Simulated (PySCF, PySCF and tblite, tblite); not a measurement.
# C5H7NO2: telling isomers apart by computed NMR, part 3 of 3

PySCF and tblite. Atoms count from 0. The steps go on from the part before.

## 15. Single-point energy, isomer A, conformer 1: B3LYP/pcseg-1

What the job is given:

```
{"job": {"xc": "B3LYP", "basis": "pcseg-1", "kind": "sp"}, "charge": 0, "multiplicity": 1}
C     -1.386942     1.171460     0.171682
C     -0.860836    -0.222018    -0.079251
C     -0.191422    -0.882143     1.137796
O      0.939123    -1.527028     0.588914
C      1.334203    -0.706090    -0.453966
C      2.176064     0.423462     0.050693
N      2.812194     1.303545     0.449391
O      0.183128    -0.215640    -1.057888
H     -2.196909     1.148358     0.917662
H     -1.788060     1.604129    -0.755373
H     -0.586223     1.828729     0.543461
H     -1.662011    -0.868334    -0.476238
H      0.115562    -0.122806     1.881782
H     -0.816489    -1.636428     1.632565
H      1.924205    -1.291208    -1.177112
```

The log of the run:

```text
coarse grid: 13008 points
cycle   1  E = -399.6059402526  dE =  1.251e+00  |g| = 8.291e-01  |ddm| = 4.023e+00
cycle   2  E = -399.2893770174  dE =  3.166e-01  |g| = 1.509e+00  |ddm| = 1.919e+00
cycle   3  E = -399.7221847187  dE = -4.328e-01  |g| = 3.019e-01  |ddm| = 1.337e+00
cycle   4  E = -399.7402416957  dE = -1.806e-02  |g| = 9.347e-02  |ddm| = 2.755e-01
cycle   5  E = -399.7419588268  dE = -1.717e-03  |g| = 2.172e-02  |ddm| = 8.827e-02
cycle   6  E = -399.7420623400  dE = -1.035e-04  |g| = 5.458e-03  |ddm| = 2.274e-02
cycle   7  E = -399.7420691291  dE = -6.789e-06  |g| = 1.003e-03  |ddm| = 5.554e-03
final grid: 127056 points
cycle   8  E = -399.8278838470  dE = -2.862e-05  |g| = 7.185e-03  |ddm| = 2.131e-02
cycle   9  E = -399.8278716543  dE =  1.219e-05  |g| = 1.071e-02  |ddm| = 1.361e-02
cycle  10  E = -399.8278950097  dE = -2.336e-05  |g| = 1.026e-03  |ddm| = 8.406e-03
cycle  11  E = -399.8278952143  dE = -2.045e-07  |g| = 3.285e-04  |ddm| = 1.067e-03
cycle  12  E = -399.8278952273  dE = -1.307e-08  |g| = 2.149e-04  |ddm| = 3.730e-04
cycle  13  E = -399.8278952373  dE = -9.975e-09  |g| = 3.464e-05  |ddm| = 1.888e-04
cycle  14  E = -399.8278952375  dE = -2.177e-10  |g| = 1.461e-05  |ddm| = 4.143e-05
converged SCF energy = -399.8278952375
```

It took 17 s on 1 thread of Intel Xeon at 2.50GHz, shared host; peak memory 0.82 GiB.

Key values: HOMO -8.16 eV, LUMO 0.02 eV; dipole 3.76 D.

## 16. The ensemble, isomer A: properties at B97-2/pcSseg-1

What the job is given:

```
{"job": {"study": "conf", "smiles": "C[C@@H]1CO[C@H](C#N)O1", "search": {"seed": 2892, "n_embed": 60, "ff_keep": 14, "window": 2.5, "nmax": 4, "temps": [250, 298.15, 350], "t_ref": 298.15, "order": 0.001, "geom": true}, "level": {"nmr": {"xc": "B97-2", "basis": "pcSseg-1"}, "sp": {"xc": "B3LYP", "basis": "pcseg-1"}, "change": "B97-2/pcSseg-1; energies B3LYP/pcseg-1"}, "kind": "conf"}, "charge": 0, "multiplicity": 1}
C     -1.386942     1.171460     0.171682
C     -0.860836    -0.222018    -0.079251
C     -0.191422    -0.882143     1.137796
O      0.939123    -1.527028     0.588914
C      1.334203    -0.706090    -0.453966
C      2.176064     0.423462     0.050693
N      2.812194     1.303545     0.449391
O      0.183128    -0.215640    -1.057888
H     -2.196909     1.148358     0.917662
H     -1.788060     1.604129    -0.755373
H     -0.586223     1.828729     0.543461
H     -1.662011    -0.868334    -0.476238
H      0.115562    -0.122806     1.881782
H     -0.816489    -1.636428     1.632565
H      1.924205    -1.291208    -1.177112
```

The log of the run:

```text
conformer  sym    E(xTB)   E(DFT)   G(298.15 K)  weight  dipole/D
    1     C1      0.000    0.000    0.000   1.0000    3.764

mean shielding (ppm) by class
class atoms           250 K   298.15 K      350 K
  0 C  0             163.29     163.29     163.29
  1 C  1            110.147    110.147    110.147
  2 C  2             111.82     111.82     111.82
  3 O  3            228.321    228.321    228.321
  4 C  4             92.542     92.542     92.542
  5 C  5             65.144     65.144     65.144
  6 N  6             -35.16     -35.16     -35.16
  7 O  7            223.568    223.568    223.568
  8 H  8,9,10        29.998     29.998     29.998
  9 H  11            27.372     27.372     27.372
 10 H  12            27.838     27.838     27.838
 11 H  13            27.282     27.282     27.282
 12 H  14             26.03      26.03      26.03
```

Wall time 65 s (1 thread of Intel Xeon at 2.50GHz, shared host). This counts the runs that the step sums up.

Against the first level, at 298 K (shifts, ppm; largest changes first):

```
atoms  wB97X-D/pcSseg-1 in chloroform  B97-2/pcSseg-1  change
   C5                           125.8           118.5    -7.3
   N6                           295.3           298.1    +2.8
   O3                           101.0           103.3    +2.3
   O7                           105.9           108.1    +2.2
   C4                            93.0            91.1    -1.8
   C2                            73.5            71.9    -1.6
   C1                            74.6            73.5    -1.1
   C0                            21.2            20.4    -0.8
  H13                            4.35            4.09   -0.26
  H14                            5.54            5.34   -0.20
```

Weights: from PBE0/def2-TZVP in chloroform energies 1: 100 %; from B3LYP/pcseg-1 energies 1: 100 % (with a dispersion term where the level has one and the same thermal terms, so they don't follow from the SCF energies alone). Times: 3.4 min and 65 s.

## 17. The test of assignment

What the job is given:

```
{"job": {"study": "set", "relation": "diastereomers", "members": [{"smiles": "[CH3:1][C@@H:2]1[CH2:3][O:4][C@H:5]([C:6]#[N:7])[O:8]1"}, {"smiles": "[CH3:1][C@H:2]1[CH2:3][O:4][C@H:5]([C:6]#[N:7])[O:8]1"}], "charge": 0, "search": {"seed": 2892, "n_embed": 60, "ff_keep": 14, "window": 2.5, "nmax": 4, "temps": [250, 298.15, 350], "t_ref": 298.15, "order": 0.001, "geom": true}, "level": {"nmr": {"xc": "wB97X-D", "basis": "pcSseg-1", "solvent": "chloroform"}, "sp": {"xc": "PBE0", "basis": "def2-TZVP", "solvent": "chloroform"}, "j": {"xc": "B3LYP", "basis": {"default": "6-31G*", "H": "pcJ-1"}, "nuclei": ["H", "F", "P", "Si", "B"], "top": 4}}, "dp4": {"C": [2.5, 10], "H": [0.15, 10]}, "second_levels": [{"nmr": {"xc": "B97-2", "basis": "pcSseg-1"}, "wide": true, "sp": {"xc": "B3LYP", "basis": "pcseg-1"}, "change": "B97-2/pcSseg-1; energies B3LYP/pcseg-1"}], "kind": "set"}, "charge": 0, "multiplicity": 1}
C     -1.386942     1.171460     0.171682
C     -0.860836    -0.222018    -0.079251
C     -0.191422    -0.882143     1.137796
O      0.939123    -1.527028     0.588914
C      1.334203    -0.706090    -0.453966
C      2.176064     0.423462     0.050693
N      2.812194     1.303545     0.449391
O      0.183128    -0.215640    -1.057888
H     -2.196909     1.148358     0.917662
H     -1.788060     1.604129    -0.755373
H     -0.586223     1.828729     0.543461
H     -1.662011    -0.868334    -0.476238
H      0.115562    -0.122806     1.881782
H     -0.816489    -1.636428     1.632565
H      1.924205    -1.291208    -1.177112
```

The log of the run:

```text
isomer  G rel   conformers  SMILES
A     0.232      1   C[C@@H]1CO[C@H](C#N)O1
B     0.000      1   C[C@H]1CO[C@H](C#N)O1

signals of isomer A at the second level: probabilities [0.87517, 0.12483]
```

The 2 candidates (diastereomers), with energies and dipoles from their ensembles above, at 298 K; shieldings at wB97X-D/pcSseg-1 in chloroform:

```
isomer                  SMILES  conformers    ΔE    ΔG  μ rms (D)
     A  C[C@@H]1CO[C@H](C#N)O1           1  0.00  0.23       4.51
     B   C[C@H]1CO[C@H](C#N)O1           1  0.14  0.00       4.58
```

Energies in kcal/mol.

The signals of isomer A, computed at a second level (B97-2/pcSseg-1), stand in for a spectrum. The test takes 5 C values, 5 H values (hydrogens on carbon alone). Each candidate's shieldings are matched to them by assigned atoms (like hydrogens of one group may swap) by a straight-line fit, or by a shift alone where signals are few or close (slope 1; a small slope inflates the errors), and the errors are weighed by Student-t tails (C: width 2.5 ppm, H: width 0.15 ppm).

```
candidate  C slope  C mean error  C largest  H slope  H mean error  H largest  P(C)  P(H)  P(all)
        A     1.06           1.4        2.1     1.05          0.04       0.09  73.5  71.6    87.5
        B     1.03           1.8        2.4     1.08          0.06       0.16  26.5  28.4    12.5
```

Errors in ppm, probabilities in per cent.

## 18. Results

This closing draws on all 3 parts.

```
                                                           quantity                                                 value
                                               conformers, isomer A  1; the first in weight is no. 1 (C1), 100 % at 298 K
                                  root-mean-square dipole, isomer A                                                4.51 D
averaged $^{13}$C shifts, isomer A (wB97X-D/pcSseg-1 in chloroform)                     125.8, 93.0, 74.6, 73.5, 21.2 ppm
 averaged $^{1}$H shifts, isomer A (wB97X-D/pcSseg-1 in chloroform)                      5.54, 4.35, 4.12, 3.62, 1.41 ppm
                                               conformers, isomer B  1; the first in weight is no. 1 (C1), 100 % at 298 K
                                  root-mean-square dipole, isomer B                                                4.58 D
averaged $^{13}$C shifts, isomer B (wB97X-D/pcSseg-1 in chloroform)                     124.5, 93.6, 73.3, 71.9, 23.0 ppm
 averaged $^{1}$H shifts, isomer B (wB97X-D/pcSseg-1 in chloroform)                      5.64, 4.23, 4.09, 3.74, 1.32 ppm
                                              lowest in free energy              A, B, within 0.5 kcal/mol of one another
                                      signals of A (B97-2/pcSseg-1)                                      best fit A, 88 %
```

In words: The search found one conformer for isomer A in the window, so the averages are its own values. The search found one conformer for isomer B in the window, so the averages are its own values. Going from wB97X-D/pcSseg-1 in chloroform to B97-2/pcSseg-1 moves C5 of isomer A most, by 7.3 ppm. The test names the right isomer, A, with 88 %. The stand-in spectrum is computed, so it shares geometries and errors with the candidates; a measured one would test harder.
